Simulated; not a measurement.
# Cs2S: the cost of one run

Method: DFT PBE, scalar-relativistic, plane waves, PAW.

## Step 1: The system as given

Symmetry: P6/mmm, No. 191, hexagonal system. Conventional cell: a = 6.120 Å, b = 6.120 Å, c = 4.112 Å, α = 90.00°, β = 90.00°, γ = 120.00°. Cs (site symmetry -6m2) has 3 Cs at 3.53 Å and 3 S at 3.53 Å as nearest neighbours. S (site symmetry 6/mmm) is surrounded by 6 Cs at 3.53 Å.

As a file:

```cif
data_structure
_symmetry_space_group_name_H-M 'P 1'
_symmetry_Int_Tables_number 1
_cell_length_a 6.1200
_cell_length_b 6.1200
_cell_length_c 4.1116
_cell_angle_alpha 90.000
_cell_angle_beta 90.000
_cell_angle_gamma 120.000
_cell_volume 133.37
loop_
_atom_site_label
_atom_site_type_symbol
_atom_site_fract_x
_atom_site_fract_y
_atom_site_fract_z
_atom_site_occupancy
Cs1 Cs 0.33333 0.66667 0.50000 1
Cs2 Cs 0.66667 0.33333 0.50000 1
S1 S 0.00000 0.00000 0.50000 1
```

Recipe of the guess: random cell by space group and Wyckoff sites (P6/mmm, No. 191). Lengths come from tabulated atomic sizes and are only a guess.

## Step 2: The guess as it stands, on a coarse mesh

The input, input.yaml:

```yaml
crystal:
  lattice:
    - [6.12002473, 0.0, 0.0]
    - [-3.06001236, 5.30009688, 0.0]
    - [0.0, 0.0, 4.11160148]
  atoms:
    - { symbol: Cs, position: [0.33333333, 0.66666667, 0.5] }
    - { symbol: Cs, position: [0.66666667, 0.33333333, 0.5] }
    - { symbol: S, position: [0.0, 0.0, 0.5] }
basis:
  ecutwfc: 420
kpoints:
  mp_grid: { grid: [3, 3, 4] }
hamiltonian:
  xc: pbe
scf:
  occupations: { method: gaussian, width: 0.1 }
  lower_state_search: "off"
output:
  forces: true
  stress: true
  eigenvalues: true
```

The run is started by

```
$ dft run input.yaml --threads 1 --pin off --max-ram 2048MiB --backend cpu --events-out ev --progress --plain --runs-dir out
```

Q: Estimate wall time and peak memory on 1 thread of Intel Xeon Platinum 8488C (Sapphire Rapids), shared host.

About 2.4 s, with a peak of 0.39 GiB.
